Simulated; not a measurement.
**C3H7BClFO: molecular dynamics**

The plan is to follow the molecule's vibrations and see whether its bonds hold. The start is relaxed first. Runs: 40 steps of 3 fs under a Nosé-Hoover thermostat at 1500 K; 79 steps of 0.25 fs under a Nosé-Hoover thermostat at 100 K; 40 steps of 2 fs at constant energy, with velocities drawn for 1500 K. SMILES of the start: COB(Cl)CCF.

Program: an electronic-structure code. Level of theory: UKS LDA/STO-3G. These are calculated values, not measurements.

**1. The structure to begin with**

Bond lengths: C1–O2 1.470 Å, O2–B3 1.485 Å, B3–Cl4 1.771 Å, B3–C5 1.613 Å, C5–C6 1.552 Å, C6–F7 1.390 Å, C1–H8 1.104 Å, C1–H9 1.098 Å, C1–H10 1.085 Å, C5–H11 1.099 Å, C5–H12 1.089 Å, C6–H13 1.161 Å, C6–H14 1.127 Å. Angles (14 of 22 angles, heavy atoms first): C1–O2–B3 109.9°, O2–B3–Cl4 122.2°, O2–B3–C5 118.9°, Cl4–B3–C5 118.9°, B3–C5–C6 110.7°, C5–C6–F7 109.3°, O2–C1–H8 108.0°, O2–C1–H9 104.8°, O2–C1–H10 109.1°, B3–C5–H11 110.2°, B3–C5–H12 110.6°, C6–C5–H11 107.8°, C6–C5–H12 107.6°, C5–C6–H13 109.6°.

Structure file:

```xyz
14

C     0.1287   -2.3014    0.2670
O    -0.7843   -1.1790    0.5257
B    -0.7321   -0.2148   -0.6024
Cl   -1.7884   -0.3578   -2.0171
C     0.3368    0.9913   -0.5480
C     0.0709    1.9066    0.6771
F     1.0038    2.9376    0.6921
H    -0.1807   -2.7819   -0.6781
H     0.0128   -2.9622    1.1359
H     1.1462   -1.9281    0.2180
H     1.3561    0.5914   -0.4528
H     0.2632    1.6086   -1.4423
H    -1.0059    2.3374    0.6162
H     0.1602    1.3232    1.6375
```

**2. Relaxing the start**

File input.yaml:

```yaml
crystal:
  periodic: [false, false, false]
  atoms:
    - { symbol: C, position_ang: [0.1287, -2.3014, 0.267] }
    - { symbol: O, position_ang: [-0.7843, -1.179, 0.5257] }
    - { symbol: B, position_ang: [-0.7321, -0.2148, -0.6024] }
    - { symbol: Cl, position_ang: [-1.7884, -0.3578, -2.0171] }
    - { symbol: C, position_ang: [0.3368, 0.9913, -0.548] }
    - { symbol: C, position_ang: [0.0709, 1.9066, 0.6771] }
    - { symbol: F, position_ang: [1.0038, 2.9376, 0.6921] }
    - { symbol: H, position_ang: [-0.1807, -2.7819, -0.6781] }
    - { symbol: H, position_ang: [0.0128, -2.9622, 1.1359] }
    - { symbol: H, position_ang: [1.1462, -1.9281, 0.218] }
    - { symbol: H, position_ang: [1.3561, 0.5914, -0.4528] }
    - { symbol: H, position_ang: [0.2632, 1.6086, -1.4423] }
    - { symbol: H, position_ang: [-1.0059, 2.3374, 0.6162] }
    - { symbol: H, position_ang: [0.1602, 1.3232, 1.6375] }
magnetization:
  spin_polarized: true
basis:
  gaussian: { orbitals: STO-3G }
hamiltonian:
  xc: lda
relax:
  f_tol: 0.02
  max_steps: 40
```

Run with:

```sh
$ dft run input.yaml --threads 1 --pin off --max-ram 2048MiB --backend cpu --events-out ev --progress --plain --runs-dir out
```

The program printed (excerpt; [...] marks lines left out):

```text
Warning: RAYON_NUM_THREADS=1 ignored (pool sized by the plan → 1); use --threads N
[...]
Functional definition: SPW92
[...]
685 factors; integrals over basis functions are off by at most 2.2e-5 eV
[...]
mean field -20825.88312905 eV, -765.3370887020 hartree, gradient 1.4e-5 eV, S^2 0.000000; 0 other end points of the search recorded, 0 dependent functions left out
[...]
reference -20825.88315360 eV, -765.3370896042 hartree; 32, 32 occupied and 14, 14 virtual orbitals, 685 factors
relax step   1: F+E_penalty+E_count = -20825.88312905 eV  Δ(F+E_penalty+E_count) = +0.000e0 eV  max|allowed force component| = 3.335e0 eV/Å  Δτ_max = 0.0000 Å  (26 SCF iters, accepted)
[...]
relax step  10: F+E_penalty+E_count = -20827.26804000 eV  Δ(F+E_penalty+E_count) = -2.292e-2 eV  max|allowed force component| = 5.861e-1 eV/Å  Δτ_max = 0.1685 Å  (26 SCF iters, accepted)
[...]
relax step  13: F+E_penalty+E_count = -20827.32111759 eV  Δ(F+E_penalty+E_count) = -6.963e-3 eV  max|allowed force component| = 1.007e-1 eV/Å  Δτ_max = 0.0548 Å  (25 SCF iters, accepted)
[...]
relax step  14: F+E_penalty+E_count = -20827.32370585 eV  Δ(F+E_penalty+E_count) = -2.588e-3 eV  max|allowed force component| = 4.576e-2 eV/Å  Δτ_max = 0.0627 Å  (26 SCF iters, accepted)
[...]
relax step  15: F+E_penalty+E_count = -20827.32613961 eV  Δ(F+E_penalty+E_count) = -2.434e-3 eV  max|allowed force component| = 2.804e-1 eV/Å  Δτ_max = 0.1952 Å  (27 SCF iters, accepted)
[...]
687 factors; integrals over basis functions are off by at most 2.5e-5 eV
```

**3. More of the same log: start relaxed**

Output, continued:

```text
mean field -20827.32944750 eV, -765.3902399247 hartree, gradient 1.2e-5 eV, S^2 0.000000; 0 other end points of the search recorded, 0 dependent functions left out
the calculation of the forces begins
reference -20827.32947305 eV, -765.3902408636 hartree; 32, 32 occupied and 14, 14 virtual orbitals, 687 factors
relax step  16: F+E_penalty+E_count = -20827.32944750 eV  Δ(F+E_penalty+E_count) = -3.308e-3 eV  max|allowed force component| = 3.139e-1 eV/Å  Δτ_max = 0.0544 Å  (27 SCF iters, accepted)
these checks for a lower state are left out or cut short: starts, cluster_reference, orbital_swaps, neighbouring_geometries, increment
687 factors; integrals over basis functions are off by at most 2.5e-5 eV
mean field evaluation 128: about -20827.3331 eV, gradient 3.8e-4 eV
mean field -20827.33313778 eV, -765.3903755399 hartree, gradient 1.1e-5 eV, S^2 0.000000; 0 other end points of the search recorded, 0 dependent functions left out
the calculation of the forces begins
reference -20827.33316341 eV, -765.3903764820 hartree; 32, 32 occupied and 14, 14 virtual orbitals, 687 factors
relax step  17: F+E_penalty+E_count = -20827.33313778 eV  Δ(F+E_penalty+E_count) = -3.690e-3 eV  max|allowed force component| = 2.364e-1 eV/Å  Δτ_max = 0.0420 Å  (26 SCF iters, accepted)
these checks for a lower state are left out or cut short: starts, cluster_reference, orbital_swaps, neighbouring_geometries, increment
687 factors; integrals over basis functions are off by at most 2.8e-5 eV
mean field -20827.33722110 eV, -765.3905255993 hartree, gradient 2.5e-5 eV, S^2 0.000000; 0 other end points of the search recorded, 0 dependent functions left out
the calculation of the forces begins
reference -20827.33724673 eV, -765.3905265412 hartree; 32, 32 occupied and 14, 14 virtual orbitals, 687 factors
relax step  18: F+E_penalty+E_count = -20827.33722110 eV  Δ(F+E_penalty+E_count) = -4.083e-3 eV  max|allowed force component| = 3.154e-1 eV/Å  Δτ_max = 0.1954 Å  (25 SCF iters, accepted)
these checks for a lower state are left out or cut short: starts, cluster_reference, orbital_swaps, neighbouring_geometries, increment
687 factors; integrals over basis functions are off by at most 2.8e-5 eV
mean field -20827.34159277 eV, -765.3906862550 hartree, gradient 1.2e-5 eV, S^2 0.000000; 0 other end points of the search recorded, 0 dependent functions left out
the calculation of the forces begins
reference -20827.34161832 eV, -765.3906871941 hartree; 32, 32 occupied and 14, 14 virtual orbitals, 687 factors
relax step  19: F+E_penalty+E_count = -20827.34159277 eV  Δ(F+E_penalty+E_count) = -4.372e-3 eV  max|allowed force component| = 2.726e-1 eV/Å  Δτ_max = 0.0604 Å  (26 SCF iters, accepted)
these checks for a lower state are left out or cut short: starts, cluster_reference, orbital_swaps, neighbouring_geometries, increment
688 factors; integrals over basis functions are off by at most 3.0e-5 eV
mean field -20827.34562097 eV, -765.3908342887 hartree, gradient 1.1e-5 eV, S^2 0.000000; 0 other end points of the search recorded, 0 dependent functions left out
the calculation of the forces begins
reference -20827.34564652 eV, -765.3908352276 hartree; 32, 32 occupied and 14, 14 virtual orbitals, 688 factors
relax step  20: F+E_penalty+E_count = -20827.34562097 eV  Δ(F+E_penalty+E_count) = -4.028e-3 eV  max|allowed force component| = 2.663e-1 eV/Å  Δτ_max = 0.0947 Å  (26 SCF iters, accepted)
these checks for a lower state are left out or cut short: starts, cluster_reference, orbital_swaps, neighbouring_geometries, increment
688 factors; integrals over basis functions are off by at most 3.0e-5 eV
mean field -20827.34949047 eV, -765.3909764903 hartree, gradient 1.1e-5 eV, S^2 0.000000; 0 other end points of the search recorded, 0 dependent functions left out
the calculation of the forces begins
reference -20827.34951606 eV, -765.3909774306 hartree; 32, 32 occupied and 14, 14 virtual orbitals, 688 factors
relax step  21: F+E_penalty+E_count = -20827.34949047 eV  Δ(F+E_penalty+E_count) = -3.870e-3 eV  max|allowed force component| = 1.337e-1 eV/Å  Δτ_max = 0.0496 Å  (26 SCF iters, accepted)
these checks for a lower state are left out or cut short: starts, cluster_reference, orbital_swaps, neighbouring_geometries, increment
688 factors; integrals over basis functions are off by at most 3.1e-5 eV
mean field evaluation 160: about -20827.5175 eV, gradient 2.1e-2 eV
mean field -20827.35228705 eV, -765.3910792626 hartree, gradient 1.2e-5 eV, S^2 0.000000; 0 other end points of the search recorded, 0 dependent functions left out
the calculation of the forces begins
reference -20827.35231262 eV, -765.3910802022 hartree; 32, 32 occupied and 14, 14 virtual orbitals, 688 factors
relax step  22: F+E_penalty+E_count = -20827.35228705 eV  Δ(F+E_penalty+E_count) = -2.797e-3 eV  max|allowed force component| = 4.311e-2 eV/Å  Δτ_max = 0.0505 Å  (25 SCF iters, accepted)
these checks for a lower state are left out or cut short: starts, cluster_reference, orbital_swaps, neighbouring_geometries, increment
688 factors; integrals over basis functions are off by at most 3.3e-5 eV
mean field -20827.35380981 eV, -765.3911352232 hartree, gradient 1.1e-5 eV, S^2 0.000000; 0 other end points of the search recorded, 0 dependent functions left out
the calculation of the forces begins
reference -20827.35383532 eV, -765.3911361605 hartree; 32, 32 occupied and 14, 14 virtual orbitals, 688 factors
relax step  23: F+E_penalty+E_count = -20827.35380981 eV  Δ(F+E_penalty+E_count) = -1.523e-3 eV  max|allowed force component| = 8.610e-2 eV/Å  Δτ_max = 0.0684 Å  (26 SCF iters, accepted)
these checks for a lower state are left out or cut short: starts, cluster_reference, orbital_swaps, neighbouring_geometries, increment
688 factors; integrals over basis functions are off by at most 3.3e-5 eV
mean field -20827.35459186 eV, -765.3911639629 hartree, gradient 1.2e-5 eV, S^2 0.000000; 0 other end points of the search recorded, 0 dependent functions left out
the calculation of the forces begins
reference -20827.35461736 eV, -765.3911648999 hartree; 32, 32 occupied and 14, 14 virtual orbitals, 688 factors
relax step  24: F+E_penalty+E_count = -20827.35459186 eV  Δ(F+E_penalty+E_count) = -7.820e-4 eV  max|allowed force component| = 6.101e-2 eV/Å  Δτ_max = 0.0319 Å  (27 SCF iters, accepted)
these checks for a lower state are left out or cut short: starts, cluster_reference, orbital_swaps, neighbouring_geometries, increment
688 factors; integrals over basis functions are off by at most 3.4e-5 eV
mean field -20827.35501982 eV, -765.3911796901 hartree, gradient 1.2e-5 eV, S^2 0.000000; 0 other end points of the search recorded, 0 dependent functions left out
the calculation of the forces begins
reference -20827.35504532 eV, -765.3911806273 hartree; 32, 32 occupied and 14, 14 virtual orbitals, 688 factors
relax step  25: F+E_penalty+E_count = -20827.35501982 eV  Δ(F+E_penalty+E_count) = -4.280e-4 eV  max|allowed force component| = 3.258e-2 eV/Å  Δτ_max = 0.0435 Å  (27 SCF iters, accepted)
these checks for a lower state are left out or cut short: starts, cluster_reference, orbital_swaps, neighbouring_geometries, increment
688 factors; integrals over basis functions are off by at most 3.4e-5 eV
mean field evaluation 192: about -20827.3549 eV, gradient 1.2e-5 eV
mean field -20827.35485266 eV, -765.3911735472 hartree, gradient 1.2e-5 eV, S^2 0.000000; 0 other end points of the search recorded, 0 dependent functions left out
the calculation of the forces begins
reference -20827.35487814 eV, -765.3911744834 hartree; 32, 32 occupied and 14, 14 virtual orbitals, 688 factors
relax step  26: F+E_penalty+E_count = -20827.35485266 eV  Δ(F+E_penalty+E_count) = +1.672e-4 eV  max|allowed force component| = 5.270e-2 eV/Å  Δτ_max = 0.0279 Å  (27 SCF iters, rejected (line search))
these checks for a lower state are left out or cut short: starts, cluster_reference, orbital_swaps, neighbouring_geometries, increment
688 factors; integrals over basis functions are off by at most 3.4e-5 eV
mean field -20827.35510463 eV, -765.3911828068 hartree, gradient 8.1e-6 eV, S^2 0.000000; 0 other end points of the search recorded, 0 dependent functions left out
the calculation of the forces begins
reference -20827.35513012 eV, -765.3911837435 hartree; 32, 32 occupied and 14, 14 virtual orbitals, 688 factors
relax step  27: F+E_penalty+E_count = -20827.35510463 eV  Δ(F+E_penalty+E_count) = -8.481e-5 eV  max|allowed force component| = 1.095e-2 eV/Å  Δτ_max = 0.0136 Å  (22 SCF iters, accepted)
688 factors; integrals over basis functions are off by at most 3.4e-5 eV
mean field -20827.35510463 eV, -765.3911828068 hartree, gradient 8.1e-6 eV, S^2 0.000000; 1 other end points of the search recorded, 0 dependent functions left out
the calculation of the forces begins
reference -20827.35513012 eV, -765.3911837435 hartree; 32, 32 occupied and 14, 14 virtual orbitals, 688 factors
Total energy: -20827.35513012 eV, -765.3911837435 hartree
Atom 0 at     0.042884    -2.650304     0.035295 Å, force     0.005180    -0.002885    -0.003113 eV/Å
Atom 1 at     0.652864    -1.321223     0.022310 Å, force    -0.003721    -0.005611     0.001508 eV/Å
Atom 2 at    -0.063788    -0.246131    -0.350960 Å, force    -0.003666     0.002623     0.010946 eV/Å
Atom 3 at    -1.801247    -0.396401    -0.828041 Å, force    -0.001011     0.003236    -0.003110 eV/Å
Atom 4 at     0.596561     1.174156    -0.349718 Å, force     0.003848     0.004297    -0.007591 eV/Å
Atom 5 at    -0.218026     2.191087     0.526799 Å, force    -0.003521    -0.004726     0.000866 eV/Å
Atom 6 at     0.300024     3.479690     0.442774 Å, force     0.000500     0.000170    -0.000102 eV/Å
Atom 7 at    -1.018450    -2.596861    -0.288098 Å, force     0.001284     0.001711     0.000352 eV/Å
Atom 8 at     0.111226    -3.053097     1.066923 Å, force     0.001755     0.001186     0.000948 eV/Å
Atom 9 at     0.622079    -3.303950    -0.649121 Å, force    -0.000889    -0.001335    -0.000248 eV/Å
Atom 10 at     1.637529     1.125631     0.013886 Å, force     0.000581    -0.003010    -0.001303 eV/Å
Atom 11 at     0.620574     1.575567    -1.380586 Å, force     0.002232     0.000973    -0.001911 eV/Å
Atom 12 at    -1.284249     2.160012     0.176688 Å, force    -0.000304     0.001595     0.001972 eV/Å
Atom 13 at    -0.210681     1.832724     1.590649 Å, force    -0.002268     0.001777     0.000785 eV/Å
Dipole moment:     0.225152    -0.485849     0.125138 e Å
```

Run time: 3 min. Hardware: 1 thread of Arm Neoverse N1, shared host; peak memory 0.19 GiB.

The steps of the relaxation:

```csv
step,energy from step 1 (eV),largest force component (eV/Å)
1,0.0000,3.3355
2,-0.3350,2.0854
3,-0.4695,1.0302
4,-0.5507,0.9426
5,-0.7493,0.9381
6,-0.9485,0.8758
7,-1.1232,2.0842
8,-1.2486,1.2920
9,-1.3620,0.4743
10,-1.3849,0.5861
11,-1.4111,0.7642
12,-1.4310,0.3305
13,-1.4380,0.1007
14,-1.4406,0.0458
15,-1.4430,0.2804
16,-1.4463,0.3139
17,-1.4500,0.2364
18,-1.4541,0.3154
19,-1.4585,0.2726
20,-1.4625,0.2663
21,-1.4664,0.1337
22,-1.4692,0.0431
23,-1.4707,0.0861
24,-1.4715,0.0610
25,-1.4719,0.0326
26x,-1.4717,0.0527
27,-1.4720,0.0109
```

Step 1 is the start. 1 step was tried and not accepted (marked x).

After: Bond lengths: C1–O2 1.462 Å, O2–B3 1.345 Å, B3–Cl4 1.808 Å, B3–C5 1.566 Å, C5–C6 1.570 Å, C6–F7 1.391 Å, C1–H8 1.111 Å, C1–H9 1.110 Å, C1–H10 1.110 Å, C5–H11 1.104 Å, C5–H12 1.107 Å, C6–H13 1.123 Å, C6–H14 1.123 Å. Angles (14 of 22 angles, heavy atoms first): C1–O2–B3 120.4°, O2–B3–Cl4 121.3°, O2–B3–C5 120.0°, Cl4–B3–C5 118.7°, B3–C5–C6 111.7°, C5–C6–F7 111.9°, O2–C1–H8 110.6°, O2–C1–H9 108.2°, O2–C1–H10 108.2°, B3–C5–H11 111.0°, B3–C5–H12 109.7°, C6–C5–H11 109.5°, C6–C5–H12 107.2°, C5–C6–H13 107.5°.

**4. Run 1**

40 steps of 3 fs under a Nosé-Hoover thermostat at 1500 K, from the relaxed start.

File input.yaml:

```yaml
crystal:
  periodic: [false, false, false]
  atoms:
    - { symbol: C, position_ang: [0.042884, -2.650304, 0.035295] }
    - { symbol: O, position_ang: [0.652864, -1.321223, 0.02231] }
    - { symbol: B, position_ang: [-0.063788, -0.246131, -0.35096] }
    - { symbol: Cl, position_ang: [-1.801247, -0.396401, -0.828041] }
    - { symbol: C, position_ang: [0.596561, 1.174156, -0.349718] }
    - { symbol: C, position_ang: [-0.218026, 2.191087, 0.526799] }
    - { symbol: F, position_ang: [0.300024, 3.47969, 0.442774] }
    - { symbol: H, position_ang: [-1.01845, -2.596861, -0.288098] }
    - { symbol: H, position_ang: [0.111226, -3.053097, 1.066923] }
    - { symbol: H, position_ang: [0.622079, -3.30395, -0.649121] }
    - { symbol: H, position_ang: [1.637529, 1.125631, 0.013886] }
    - { symbol: H, position_ang: [0.620574, 1.575567, -1.380586] }
    - { symbol: H, position_ang: [-1.284249, 2.160012, 0.176688] }
    - { symbol: H, position_ang: [-0.210681, 1.832724, 1.590649] }
magnetization:
  spin_polarized: true
basis:
  gaussian: { orbitals: STO-3G }
hamiltonian:
  xc: lda
md:
  timestep: 3.0
  n_steps: 40
  ensemble: nvt_nose_hoover
  temperature: 1500.0
  initial_velocities: maxwell_boltzmann
  seed: 968285
```

Run with:

```sh
$ dft run input.yaml --threads 1 --pin off --max-ram 2048MiB --backend cpu --events-out ev --progress --plain --runs-dir out
```

The program printed (excerpt; [...] marks lines left out):

```text
Warning: RAYON_NUM_THREADS=1 ignored (pool sized by the plan → 1); use --threads N
[...]
Functional definition: SPW92
[...]
687 factors; integrals over basis functions are off by at most 1.7e-5 eV
[...]
mean field -20827.35509884 eV, -765.3911825942 hartree, gradient 4.6e-5 eV, S^2 0.000000; 0 other end points of the search recorded, 0 dependent functions left out
[...]
reference -20827.35512453 eV, -765.3911835381 hartree; 32, 32 occupied and 14, 14 virtual orbitals, 687 factors
[...]
Atom 9 at    -1.249726    -4.201473    -1.703560 Å, force     0.000383     0.002628     0.000820 eV/Å
Atom 10 at     6.713846     2.511623    -0.406317 Å, force    -0.000008    -0.000023    -0.000038 eV/Å
Atom 11 at     1.866759     2.873221    -5.091862 Å, force     0.000581    -0.000568     0.000086 eV/Å
Atom 12 at    -1.475812     2.822579    -0.278631 Å, force    -0.214424    -0.380020    -0.238413 eV/Å
Atom 13 at    -2.739811    -0.760944    14.505508 Å, force    -0.000000    -0.000001     0.000001 eV/Å
Dipole moment:    -0.041971     0.604903     0.076964 e Å
```

It took 8.6 min on 1 thread of Arm Neoverse N1, shared host; peak memory 0.12 GiB.

**5. What the atoms did**

The trajectory, every 2 steps (energies from step 0):

```csv
time (fs),T (K),potential energy change (meV/atom),conserved energy change (meV/atom)
0.0,1500,0.0,0.00
6.0,6265,588.8,1117.63
12.0,8423,766.9,1548.68
18.0,20808,1411.3,3715.12
24.0,20592,1330.9,3948.21
30.0,754919,2350.8,114873.54
36.0,269574,2782.8,114920.52
42.0,106101,2789.7,114912.33
48.0,49437,2794.9,114911.49
54.0,26176,2792.6,114910.74
60.0,15213,2786.0,114910.87
66.0,9504,2776.4,114909.89
72.0,6218,2776.0,114909.76
78.0,4275,2772.0,114909.50
84.0,3071,2765.7,114909.71
90.0,2339,2751.6,114909.19
96.0,1830,2741.0,114909.44
102.0,1544,2722.2,114909.71
108.0,1453,2689.5,114909.17
114.0,1453,2650.2,114908.51
120.0,1364,2624.3,114908.33
```

time (fs), T (K) and a bar:
```
      0.0       1500 
      6.0       6265 
      9.0       5794 
     15.0      22692 #
     21.0      19532 #
     27.0     243681 ##########
     30.0     754919 ##############################
     36.0     269574 ###########
     42.0     106101 ####
     48.0      49437 ##
     51.0      35434 #
     57.0      19780 #
     63.0      11922 
     69.0       7657 
     72.0       6218 
     78.0       4275 
     84.0       3071 
     90.0       2339 
     93.0       2048 
     99.0       1669 
    105.0       1481 
    111.0       1447 
    114.0       1453 
    120.0       1364
```

Bonds that form or break, judged by distance (formed within 1.15 times the sum of covalent radii and held on average over 12 fs, broken when stretched by half; pairs already stretched at the start don't count as bonds):

```csv
time (fs),bond,event
6.0,C6–H14,breaks
15.0,C1–H8,breaks
15.0,C5–H12,breaks
21.0,C1–H9,breaks
27.0,C1–H10,breaks
27.0,C5–H11,breaks
36.0,C1–O2,breaks
114.0,Cl4–C5,forms
```

Reading of run 1. The run blows up, reaching 754919 K, so it describes no real motion.

**6. Run 2**

79 steps of 0.25 fs under a Nosé-Hoover thermostat at 100 K, from the relaxed start. H is given a mass of 2.014 u.

input.yaml, as its differences from that of step 4:

```diff
@@ -24,7 +24,9 @@
 md:
-  timestep: 3.0
-  n_steps: 40
+  timestep: 0.25
+  n_steps: 79
   ensemble: nvt_nose_hoover
-  temperature: 1500.0
+  temperature: 100.0
   initial_velocities: maxwell_boltzmann
-  seed: 968285
+  seed: 711150
+  nose_hoover: { tau: 20.0, chain_length: 5 }
+  masses: [{ species: H, mass: 2.014 }]
```

Run with:

```sh
$ dft run input.yaml --threads 1 --pin off --max-ram 2048MiB --backend cpu --events-out ev --progress --plain --runs-dir out
```

The program printed (excerpt; [...] marks lines left out):

```text
Warning: RAYON_NUM_THREADS=1 ignored (pool sized by the plan → 1); use --threads N
[...]
Functional definition: SPW92
[...]
687 factors; integrals over basis functions are off by at most 1.7e-5 eV
[...]
mean field -20827.35509884 eV, -765.3911825942 hartree, gradient 4.6e-5 eV, S^2 0.000000; 0 other end points of the search recorded, 0 dependent functions left out
[...]
reference -20827.35512453 eV, -765.3911835381 hartree; 32, 32 occupied and 14, 14 virtual orbitals, 687 factors
[...]
md step    27: t =     6.75 fs  T =    48.4 K  F+E_penalty+E_count = -20827.27268218 eV  E_kin = 0.075040 eV  conserved = -20827.19992563 eV  (21 SCF iters)
[...]
md step    36: t =     9.00 fs  T =    38.5 K  F+E_penalty+E_count = -20827.25496436 eV  E_kin = 0.059685 eV  conserved = -20827.19984470 eV  (21 SCF iters)
md step    37: t =     9.25 fs  T =    38.8 K  F+E_penalty+E_count = -20827.25511405 eV  E_kin = 0.060133 eV  conserved = -20827.19983837 eV  (22 SCF iters)
```

[end of part 1 of 2]
